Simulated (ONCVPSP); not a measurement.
# An ONCV potential for copper, from input to tests

Aim: build the potential from the settings below, then test how well it stands in for the atom: other configurations, scattering, ghost states and the plane-wave cutoff that it needs.

The numbers are computed with ONCVPSP 4.0.1.1 (patched build) (PBEsol, scalar-relativistic, spin-unpolarised reference atom).

## Step 1: Settings

The settings as typed:

| Quantity | Value |
| --- | --- |
| element | copper (Cu, Z = 29) |
| type | optimised norm-conserving Vanderbilt (ONCV) |
| frozen core | [Ne] |
| valence charge | 19 |
| reference configuration | 3s2 3p6 3d10 4s1 |
| partial waves | 3s+4s: rc 1.00 bohr, ncon 4, nbas 9, qcut 9.6 1/bohr, 2 projectors; 3p: rc 0.95 bohr, ncon 4, nbas 9, qcut 12.2 1/bohr, 1 projector; 3d: rc 0.85 bohr, ncon 4, nbas 8, qcut 20.6 1/bohr, 3 projectors, debl 3 Ha |
| local potential | polynomial inside 0.60 bohr (lpopt 5, dvloc0 1 Ha) |
| core correction | Teter function, fcfact 1.5, rcfact 1.45 |

## Step 2: The generation run

The input, Cu.dat:

```
# ATOM AND REFERENCE CONFIGURATION
# atsym  z   nc   nv     iexc    psfile
  Cu 29.00    3    4  -116133      upf
#
#   n    l    f
    1    0    2.00
    2    0    2.00
    2    1    6.00
    3    0    2.00
    3    1    6.00
    3    2   10.00
    4    0    1.00
#
# PSEUDOPOTENTIAL AND OPTIMIZATION
# lmax
    2
#
#   l,   rc,      ep,       ncon, nbas, qcut
    0    1.00    0.00    4    9    9.60
    1    0.95    0.00    4    9   12.20
    2    0.85    0.00    4    8   20.60
#
# LOCAL POTENTIAL
# lloc, lpopt,  rc(5),   dvloc0
    4    5    0.60    1.00
#
# VANDERBILT-KLEINMAN-BYLANDER PROJECTORs
# l, nproj, debl
    0    2    3.00
    1    1    2.20
    2    3    3.00
#
# MODEL CORE CHARGE
# icmod, fcfact, rcfact
    3    1.50    1.45
#
# LOG DERIVATIVE ANALYSIS
# epsh1, epsh2, depsh
   -6.00    5.00    0.04
#
# OUTPUT GRID
# rlmax, drl
    6.00    0.01
#
# TEST CONFIGURATIONS
# ncnf
    4
# nvcnf
#   n    l    f
    4
    3    0    2.00
    3    1    6.00
    3    2   10.00
    4    0    0.00
#
    4
    3    0    2.00
    3    1    6.00
    3    2    9.00
    4    0    0.00
#
    4
    3    0    2.00
    3    1    6.00
    3    2    8.00
    4    0    0.00
#
    4
    3    0    2.00
    3    1    6.00
    3    2   10.00
    4    0    0.50
#
```

On the command line:

```
$ oncvpsp.x < Cu.dat > Cu.out
```

The output, Cu.out (without the consistency checks and plot data):

```text
ONCVPSP  (Optimized Norm-Conservinng Vanderbilt PSeudopotential)
scalar-relativistic version 4.0.1.1, modified

#   n    l    f        energy (Ha)
    1    0    2.00    -3.2497347E+02
    2    0    2.00    -3.9007500E+01
    2    1    6.00    -3.3677990E+01
    3    0    2.00    -4.2042910E+00
    3    1    6.00    -2.6459231E+00
    3    2   10.00    -1.8594224E-01
    4    0    1.00    -1.6936025E-01

Reference configufation results
  iterations    41
  all-electron total energy (Ha)   -1.65349048D+03

Begin loop to  construct optimized pseudo wave functions
and semi-local pseudopoentials for all angular momenta

Calculating optimized projector #   1

 for l=   0

    Fraction of norm inside rc  0.863094
    Optimizing pswf for qcut=   9.61 a_B^-1,  ecut=  46.14 Ha
    Residual kinetic energy error=  3.67D-04 Ha

    Energy error per electron        Cutoff
         Ha          eV             Ha
         0.01000     0.27211       31.72
         0.00100     0.02721       41.57
         0.00010     0.00272      141.50
         0.00001     0.00027      243.78

Calculating optimized projector #   2

 for l=   0

    Fraction of norm inside rc  0.022817
    Optimizing pswf for qcut=   9.61 a_B^-1,  ecut=  46.14 Ha
    Residual kinetic energy error=  6.27D-05 Ha

    Energy error per electron        Cutoff
         Ha          eV             Ha
         0.01000     0.27211        9.92
         0.00100     0.02721       33.69
         0.00010     0.00272       44.12
         0.00001     0.00027       82.03

Calculating optimized projector #   1

 for l=   1

    Fraction of norm inside rc  0.775420
    Optimizing pswf for qcut=  12.21 a_B^-1,  ecut=  74.53 Ha
    Residual kinetic energy error=  2.27D-06 Ha

    Energy error per electron        Cutoff
         Ha          eV             Ha
         0.01000     0.27211       35.78
         0.00100     0.02721       45.10
         0.00010     0.00272       52.53
         0.00001     0.00027       59.19

   Wellstate for l =  2  n =  5
     eigenvalue =   2.8141
     asymptotic potential =   3.3141
     half-point radius =  2.9395

   Wellstate for l =  2  n =  6
     eigenvalue =   5.8141
     asymptotic potential =   6.3141
     half-point radius =  2.6843

Calculating optimized projector #   1

 for l=   2

    Fraction of norm inside rc  0.491249
    Optimizing pswf for qcut=  20.62 a_B^-1,  ecut= 212.52 Ha
    Residual kinetic energy error=  1.58D-05 Ha

    Energy error per electron        Cutoff
         Ha          eV             Ha
         0.01000     0.27211      115.16
         0.00100     0.02721      141.19
         0.00010     0.00272      163.57
         0.00001     0.00027      485.83

Calculating optimized projector #   2

 for l=   2

    Fraction of norm inside rc  0.055961
    Optimizing pswf for qcut=  20.62 a_B^-1,  ecut= 212.52 Ha
    Residual kinetic energy error=  2.93D-08 Ha

    Energy error per electron        Cutoff
         Ha          eV             Ha
         0.01000     0.27211      100.87
         0.00100     0.02721      131.78
         0.00010     0.00272      156.97
         0.00001     0.00027      177.30

Calculating optimized projector #   3

 for l=   2

    Fraction of norm inside rc  0.037281
    Optimizing pswf for qcut=  20.62 a_B^-1,  ecut= 212.52 Ha
    Residual kinetic energy error=  1.47D-07 Ha

    Energy error per electron        Cutoff
         Ha          eV             Ha
         0.01000     0.27211      107.60
         0.00100     0.02721      138.96
         0.00010     0.00272      164.76
         0.00001     0.00027      185.23

Construct Vanderbilt / Kleinmman-Bylander projectors

B matrix Hermiticity error, ll=   0
   1   2    4.3956E-04

  Orthonormal projector coefficients  2.7734E+01  4.0890E+00

B matrix Hermiticity error, ll=   2
   1   2   -3.5857E-04
   1   3    6.2777E-04
   2   3    1.4323E-04

  Orthonormal projector coefficients -2.3729E+01 -8.8450E+00 -1.3403E+00

Model core correction analysis
  based on d2Exc/dn_idn_j

d2excae - all-electron derivatives

   -4.240909D-02   -3.944669D-02   -2.751166D-02   -1.532318D-03
   -3.944685D-02   -3.792420D-02   -2.718616D-02   -1.868360D-03
   -2.751200D-02   -2.718637D-02   -2.463616D-02   -7.531538D-03
   -1.532249D-03   -1.868159D-03   -7.528075D-03   -3.748604D-02

d2excps - pseudofunction derivatives with no core correction

   -4.617668D-02   -4.093442D-02   -3.072834D-02   -1.792632D-03
   -4.093484D-02   -3.937107D-02   -3.027277D-02   -1.940276D-03
   -3.072892D-02   -3.027295D-02   -2.651729D-02   -7.660449D-03
   -1.792490D-03   -1.940072D-03   -7.656988D-03   -3.751304D-02

rms 2nd derivative error    2.002871E-03

rmatch, rhocmatch    0.3417   91.6186

Teter function model core charge with specified parameters

d2excps - pseudofunction derivatives with core correction

   -4.109404D-02   -3.905651D-02   -2.944229D-02   -1.520646D-03
   -3.905653D-02   -3.812027D-02   -2.921613D-02   -1.843219D-03
   -2.944250D-02   -2.921631D-02   -2.558281D-02   -7.596781D-03
   -1.520566D-03   -1.843013D-03   -7.593319D-03   -3.749856D-02

rms 2nd derivative error    1.080346E-03

Pseudoatom total energy -197.236370

Diagnostic tests using Vanderbilt-Kleinman-Bylander pseudopotentials
  1 or more projectors used as specified by nproj input data

   l    rcore       rmatch      e in        delta e   norm test  slope test

   0   1.0029254   1.0333764  -4.2042910  -0.0000105   1.0002274   1.0002351
   0   1.0029254   1.0333764  -0.1693602   0.0000085   1.0000933   1.0000813

   1   0.9503571   0.9792120  -2.6459231  -0.0000425   0.9999891   1.0000244

   2   0.8533421   0.8792514  -0.1859422  -0.0001598   1.0000946   0.9997423
   2   0.8533421   0.8792514   2.8140578  -0.0002044   1.0004188   1.0004188
   2   0.8533421   0.8792514   5.8140578   0.0000474   1.0005754   1.0005754

 Testing for bound ghosts
   n   l    E NL Schr. Eq   E Basis Diag.   E Cutoff

   1   0       -4.204302       -4.204255    347.49
   2   0       -0.169352        0.270067    347.49

   2   1       -2.645966       -2.645295    335.30

   3   2       -0.186102       -0.132836    607.78

 Testing for highly-localized positive-energy ghosts
       l    <radius>/rc     E Basis Diag.   E Cutoff

       0        0.764556       16.630779    347.49  WARNING - GHOST(+)

Test configuration 0

   n   l     f        eae           eps        diff
   1   0  2.0000 -324.97347039
   2   0  2.0000  -39.00749990
   2   1  6.0000  -33.67798976
   3   0  2.0000   -4.20429104   -4.20430150   -1.05D-05
   3   1  6.0000   -2.64592314   -2.64596568   -4.25D-05
   3   2 10.0000   -0.18594224   -0.18610201   -1.60D-04
   4   0  1.0000   -0.16936025   -0.16935176    8.49D-06

    Total energies and differences
      AE_ref= -1.65349048D+03  AE_tst= -1.65349048D+03  dif=  0.00D+00
      PS_ref= -1.97236370D+02  PS_tst= -1.97236370D+02  dif=  5.97D-13
      PSP excitation error= -5.97D-13

Test configuration 1

psatom: WARNING lschvkbb convergence error n,l,iter=   3   2  35
ea(ii),et,emin,emax -3.615824E-01 -3.977407E-01 -3.977407E-01 -3.977407E-01
run_config: WARNING for fully non-local PS atom, stg. 1
 WARNING no output for configuration 2

Test configuration 2

   n   l     f        eae           eps        diff
   1   0  2.0000 -325.91458699
   2   0  2.0000  -39.95090070
   2   1  6.0000  -34.62084051
   3   0  2.0000   -5.14282741   -5.14311476   -2.87D-04
   3   1  6.0000   -3.58067272   -3.58101544   -3.43D-04
   3   2  9.0000   -1.08797326   -1.08837081   -3.98D-04

    Total energies and differences
      AE_ref= -1.65349048D+03  AE_tst= -1.65240935D+03  dif=  1.08D+00
      PS_ref= -1.97236370D+02  PS_tst= -1.96154913D+02  dif=  1.08D+00
      PSP excitation error= -3.23D-04

Test configuration 3

psatom: WARNING lschvkbb convergence error n,l,iter=   3   2   3
ea(ii),et,emin,emax -1.861020E-01 -2.047122E-01 -2.047122E-01 -2.047122E-01
run_config: WARNING for fully non-local PS atom, stg. 1
 WARNING no output for configuration 4

Test configuration 4

psatom: WARNING lschvkbb convergence error n,l,iter=   3   2  27
ea(ii),et,emin,emax -2.433647E-01 -2.677011E-01 -2.677011E-01 -2.677011E-01
run_config: WARNING for fully non-local PS atom, stg. 1
 WARNING no output for configuration 5
```

It took 6.5 s on 1 thread of Neoverse-N1, shared host.

All-electron and pseudo partial waves u(r) = r·R(r), from the program's wave files:

| r (bohr) | 3s AE | 3s PS | 3d AE | 3d PS |
| --- | --- | --- | --- | --- |
| 0.050 | 0.2296 | 0.1249 | 0.0199 | 0.0055 |
| 0.100 | -0.3973 | 0.2509 | 0.1034 | 0.0412 |
| 0.150 | -0.6955 | 0.3782 | 0.2350 | 0.1259 |
| 0.200 | -0.6106 | 0.5058 | 0.3853 | 0.2600 |
| 0.250 | -0.2985 | 0.6321 | 0.5316 | 0.4273 |
| 0.300 | 0.0947 | 0.7546 | 0.6606 | 0.6015 |
| 0.350 | 0.4747 | 0.8707 | 0.7666 | 0.7566 |
| 0.400 | 0.7926 | 0.9767 | 0.8480 | 0.8742 |
| 0.450 | 1.0330 | 1.0686 | 0.9066 | 0.9495 |
| 0.500 | 1.1937 | 1.1418 | 0.9443 | 0.9863 |
| 0.550 | 1.2855 | 1.1932 | 0.9648 | 0.9959 |
| 0.600 | 1.3211 | 1.2212 | 0.9712 | 0.9894 |
| 0.650 | 1.3126 | 1.2256 | 0.9666 | 0.9747 |
| 0.700 | 1.2727 | 1.2080 | 0.9536 | 0.9562 |
| 0.750 | 1.2112 | 1.1704 | 0.9346 | 0.9351 |
| 0.800 | 1.1360 | 1.1151 | 0.9112 | 0.9112 |
| 0.850 | 1.0531 | 1.0450 | 0.8849 | 0.8848 |
| 0.900 | 0.9673 | 0.9652 | 0.8567 | 0.8566 |
| 0.950 | 0.8817 | 0.8813 | 0.8274 | 0.8273 |
| 1.000 | 0.7986 | 0.7984 | 0.7977 | 0.7976 |
| 1.050 | 0.7196 | 0.7194 | 0.7680 | 0.7679 |
| 1.100 | 0.6455 | 0.6453 | 0.7386 | 0.7385 |
| 1.150 | 0.5768 | 0.5767 | 0.7099 | 0.7097 |
| 1.200 | 0.5139 | 0.5138 | 0.6818 | 0.6817 |
| 1.250 | 0.4565 | 0.4564 | 0.6546 | 0.6545 |
| 1.300 | 0.4046 | 0.4045 | 0.6284 | 0.6283 |

Densities times 4π (e/bohr³); a dash where the program caps the true core:

| r (bohr) | pseudo valence | true core | model core |
| --- | --- | --- | --- |
| 0.050 | 14.18 | – | 133.1 |
| 0.150 | 30.01 | – | 102.6 |
| 0.250 | 64.19 | 412.9 | 60.15 |
| 0.350 | 89.87 | 79.42 | 25.96 |
| 0.450 | 88.3 | 13.6 | 7.734 |
| 0.550 | 70.5 | 2.235 | 1.389 |
| 0.650 | 50.88 | 0.3574 | 0.09773 |
| 0.750 | 34.81 | 0.05704 | 0.0001756 |
| 0.850 | 22.91 | 0.009081 | 0.002567 |
| 0.950 | 14.77 | 0.001456 | 0.0001736 |
| 1.050 | 9.538 | 0.0002374 | 0.0001018 |
| 1.150 | 6.243 | 3.877e-05 | 6.463e-05 |
| 1.250 | 4.171 | 6.378e-06 | 7.251e-07 |

## Step 3: The configuration tests of the same run

3 tests gave no usable energy difference (3s2 3p6 3d10 4s0; 3s2 3p6 3d8 4s0; 3s2 3p6 3d10 4s0.5).

The tests as a table, with energies relative to 3s2 3p6 3d10 4s1.

| valence configuration | charge | ΔE all-electron (eV) | error AE − PS (meV) |
| --- | --- | --- | --- |
| 3s2 3p6 3d9 4s0 | +2 | 29.419 | -8.8 |

## Step 4: Scattering by logarithmic derivatives

Taken from the files of the generation run. The phase is arctan(r·R′/R) of the radial function R, unwrapped, with energies in Ha. A pole is an energy at which the radial function vanishes at the test radius. The pseudo phase is shifted by a multiple of π to meet the all-electron one at the reference energy. Levels narrower than the energy grid can be missing from the poles. The last column is the largest difference on the grid between −0.5 and +0.5 Ha.

| channel | radius (bohr) | reference (Ha) | poles AE | poles PS | window around the reference with phases within 0.05 rad (Ha) | largest difference near zero (rad) |
| --- | --- | --- | --- | --- | --- | --- |
| s | 1.01 | -0.17 | -2.19 | -2.19 | the whole range | 0.000 |
| p | 0.96 | -2.65 | 0.15 | 0.11 | below 4.7 | 0.004 |
| d | 0.86 | -0.19 | 3.54 | 3.54 | the whole range | 0.000 |

Phases (rad) along the scan:

| E (Ha) | p AE | p PS | d AE | d PS |
| --- | --- | --- | --- | --- |
| -5.96 | 0.645 | 0.638 | 1.005 | 1.005 |
| -5.40 | 0.400 | 0.392 | 0.950 | 0.950 |
| -4.84 | 0.042 | 0.034 | 0.880 | 0.880 |
| -4.28 | -0.388 | -0.393 | 0.787 | 0.787 |
| -3.72 | -0.764 | -0.766 | 0.663 | 0.663 |
| -3.16 | -1.027 | -1.028 | 0.491 | 0.491 |
| -2.60 | -1.202 | -1.202 | 0.254 | 0.254 |
| -2.04 | -1.322 | -1.323 | -0.052 | -0.052 |
| -1.48 | -1.409 | -1.410 | -0.392 | -0.392 |
| -0.92 | -1.476 | -1.477 | -0.699 | -0.699 |
| -0.36 | -1.529 | -1.532 | -0.937 | -0.937 |
| 0.20 | -1.574 | -1.578 | -1.112 | -1.112 |
| 0.76 | -1.614 | -1.619 | -1.240 | -1.240 |
| 1.32 | -1.650 | -1.657 | -1.336 | -1.337 |
| 1.88 | -1.685 | -1.694 | -1.412 | -1.412 |
| 2.44 | -1.718 | -1.732 | -1.474 | -1.474 |
| 3.00 | -1.753 | -1.771 | -1.526 | -1.526 |
| 3.56 | -1.790 | -1.814 | -1.572 | -1.572 |
| 4.12 | -1.829 | -1.864 | -1.614 | -1.614 |
| 4.68 | -1.875 | -1.923 | -1.653 | -1.653 |

## Step 5: Convergence and ghost test

From the same output: the cutoffs (Ha) at which the residual kinetic energy of the hardest occupied pseudo-wave falls to 1 and 0.1 mHa per electron are 141 Ha and 164 Ha.

The program's own ghost test: no bound ghost flagged; GHOST(+) flagged for s at 452.5 eV.

Cutoff (Ha) at which the first wave of each channel reaches a given error (Ha per electron):

| error | s | p | d |
| --- | --- | --- | --- |
| 1.0e-02 | 31.7 | 35.8 | 115.2 |
| 3.2e-03 | 36.6 | 40.9 | 128.7 |
| 1.0e-03 | 41.6 | 45.1 | 141.2 |
| 3.2e-04 | 48.4 | 49.0 | 152.9 |
| 1.0e-04 | 141.5 | 52.5 | 163.6 |
| 3.2e-05 | 222.5 | 56.2 | 176.2 |
| 1.0e-05 | 243.8 | 59.2 | 485.8 |

## Step 6: What came out

| quantity | value |
| --- | --- |
| cutoffs for 1 and 0.1 mHa per electron, occupied waves | 141 Ha and 164 Ha |
| bound ghosts | none found |
| GHOST(+) flags | s at 453 eV |
| largest test error (AE − PS) | -8.8 meV, for 3s2 3p6 3d9 4s0 (3 tests unsolved) |
| largest phase difference near zero energy, channels read | 0.004 rad |
| rms error of d²Exc/dn², without and with the model core | 2.00 and 1.08 mHa |

**Reading.** By total energies transferability is good where solved: the largest error is 8.8 meV on 29.4 eV, for 3s2 3p6 3d9 4s0. Of the tests 3 gave no usable energy difference, which is a warning in itself. It counts as very hard, with 141 Ha needed at the looser tolerance. At the looser tolerance the 3d wave is the slowest; 3p needs 45 Ha. It is free of bound ghosts as far as tested. Near zero energy the phases of the channels with partial waves agree within 0.004 rad. The program also flags highly localised states, GHOST(+) (s). All of this concerns the isolated atom, not yet a solid.
